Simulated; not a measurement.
# H7NSiSn: rigid scan of one bond length

How does the energy of H7NSiSn change as one bond is stretched? Wanted for H7NSiSn: a rigid scan of one bond length. SMILES: [SiH3][NH][SnH3].

All numbers are computed with an electronic-structure code, driven from Python. Level of theory: PBE/def2-SVP.

## Step 1: The system

Bond lengths: Si1–N2 1.728 Å, N2–Sn3 2.031 Å, Si1–H4 1.455 Å, Si1–H5 1.477 Å, Si1–H6 1.500 Å, N2–H7 1.023 Å, Sn3–H8 1.770 Å, Sn3–H9 1.792 Å, Sn3–H10 1.759 Å. Angles (14 of 15 angles, heavy atoms first): Si1–N2–Sn3 105.7°, Si1–N2–H7 108.5°, Sn3–N2–H7 105.5°, N2–Si1–H4 110.5°, N2–Si1–H5 112.7°, N2–Si1–H6 112.4°, N2–Sn3–H8 111.0°, N2–Sn3–H9 111.4°, N2–Sn3–H10 110.9°, H4–Si1–H5 104.9°, H4–Si1–H6 107.4°, H5–Si1–H6 108.4°, H8–Sn3–H9 108.8°, H8–Sn3–H10 106.7°.

No structure file is read: the coordinates are typed or built in the script.

## Step 2: Script

The input, h7nsisn.py:

```python
"""Stretching a bond of H7NSiSn, the rest held rigid."""

import dft as az
import matplotlib.pyplot as plt
import numpy as np


def main() -> None:
    geometry_ang = [
        ("Si", [-1.0322, 0.6917, -0.8223]),
        ("N", [-0.3315, -0.8653, -0.5567]),
        ("Sn", [1.1981, -0.5662, 0.7457]),
        ("H", [-2.1587, 0.5935, -1.738]),
        ("H", [-0.0978, 1.6358, -1.4677]),
        ("H", [-1.5373, 1.3153, 0.4446]),
        ("H", [-1.0092, -1.444, -0.0535]),
        ("H", [2.0211, -2.0884, 1.1194]),
        ("H", [0.6213, 0.1691, 2.2748]),
        ("H", [2.4095, 0.5073, 0.0565]),
    ]
    molecule = az.Crystal.molecule()
    for symbol, xyz in geometry_ang:
        molecule = molecule.atom(symbol, xyz)

    symbols = [site.symbol for site in molecule.cartesian_sites]
    start = np.array([site.position_ang for site in molecule.cartesian_sites])
    axis = (start[5] - start[0]) / np.linalg.norm(start[5] - start[0])
    moving = [5]
    lengths, energies = [1.32, 1.38, 1.44, 1.5, 1.56, 1.62, 1.68, 1.77], []
    for length in lengths:
        xyz = start.copy()
        xyz[moving] += (length - np.linalg.norm(start[5] - start[0])) * axis
        point = az.Crystal.molecule()
        for symbol, place in zip(symbols, xyz):
            point = point.atom(symbol, place.tolist())
        calc = (
            point.calculation()
            .basis(gaussian="def2-SVP")
            .functional("PBE")
        )
        rep = calc.run(threads=1, pin="off").report
        energies.append(rep["free_energy_ev"])
        print(f"r = {length:6.3f} A  E = {energies[-1]:.5f} eV  <S^2> = {abs(rep['mean_field']['state']['spin_squared']):.3f}")

    # quartic fit about the minimum
    fit = np.polynomial.Polynomial.fit(lengths, np.array(energies) - min(energies), 4).convert()
    roots = [r.real for r in fit.deriv().roots() if abs(r.imag) < 1e-9 and fit.deriv(2)(r.real) > 0]
    r_e = min(roots, key=lambda r: abs(r - lengths[int(np.argmin(energies))]))
    print(f"minimum of the fit at {r_e:.4f} A, force constant {fit.deriv(2)(r_e):.2f} eV/A^2")
    plt.figure(figsize=(4.5, 3))
    plt.plot(lengths, np.array(energies) - min(energies), "o-")
    plt.xlabel("bond length (A)")
    plt.ylabel("E - E(min) (eV)")
    plt.tight_layout()
    plt.savefig("scan.png", dpi=100)


if __name__ == "__main__":
    main()
```

## Step 3: The run

Run with:

```sh
$ python h7nsisn.py
```

The log of the run:

```text
r =  1.320 A  E = -15301.67622 eV  <S^2> = 0.000
r =  1.380 A  E = -15301.90949 eV  <S^2> = 0.000
r =  1.440 A  E = -15302.03988 eV  <S^2> = 0.000
r =  1.500 A  E = -15302.09026 eV  <S^2> = 0.000
r =  1.560 A  E = -15302.07898 eV  <S^2> = 0.000
r =  1.620 A  E = -15302.02068 eV  <S^2> = 0.000
r =  1.680 A  E = -15301.92695 eV  <S^2> = 0.000
r =  1.770 A  E = -15301.73928 eV  <S^2> = 0.000
minimum of the fit at 1.5168 A, force constant 15.86 eV/A^2
```

It took 20 s on 1 thread of Arm Neoverse V1, shared host; peak memory 0.23 GiB.

## Step 4: What each run gave

From the records of these 8 runs:

```csv
run,distance (Å),energy from run 4 (eV),SCF cycles,CPU time (s)
1,1.32,0.4140,16,2.2
2,1.38,0.1808,16,2.2
3,1.44,0.0504,16,2.2
4,1.50,0.0000,16,2.3
5,1.56,0.0113,18,2.4
6,1.62,0.0696,18,2.4
7,1.68,0.1633,18,2.4
8,1.77,0.3510,18,2.4
```

## Step 5: Results

```
                        quantity     value
bond length at the fit's minimum  1.5168 Å
                   runs compared         8
                 range of energy  0.414 eV
      lowest point, distance (Å)      1.50
```

What this shows: The lowest point, at 1.50, lies inside the range. The ends stand 0.414 and 0.351 eV above it. The distance scanned is the script's pair 0, 5. Caveats:
- The rest of the molecule is held rigid at a force-field or estimated start geometry, and the basis set is modest; single-reference methods fail as a bond breaks.
- def2 sets replace the cores of elements past krypton by effective core potentials.
- The orbitals are restricted, so S² is zero by construction.
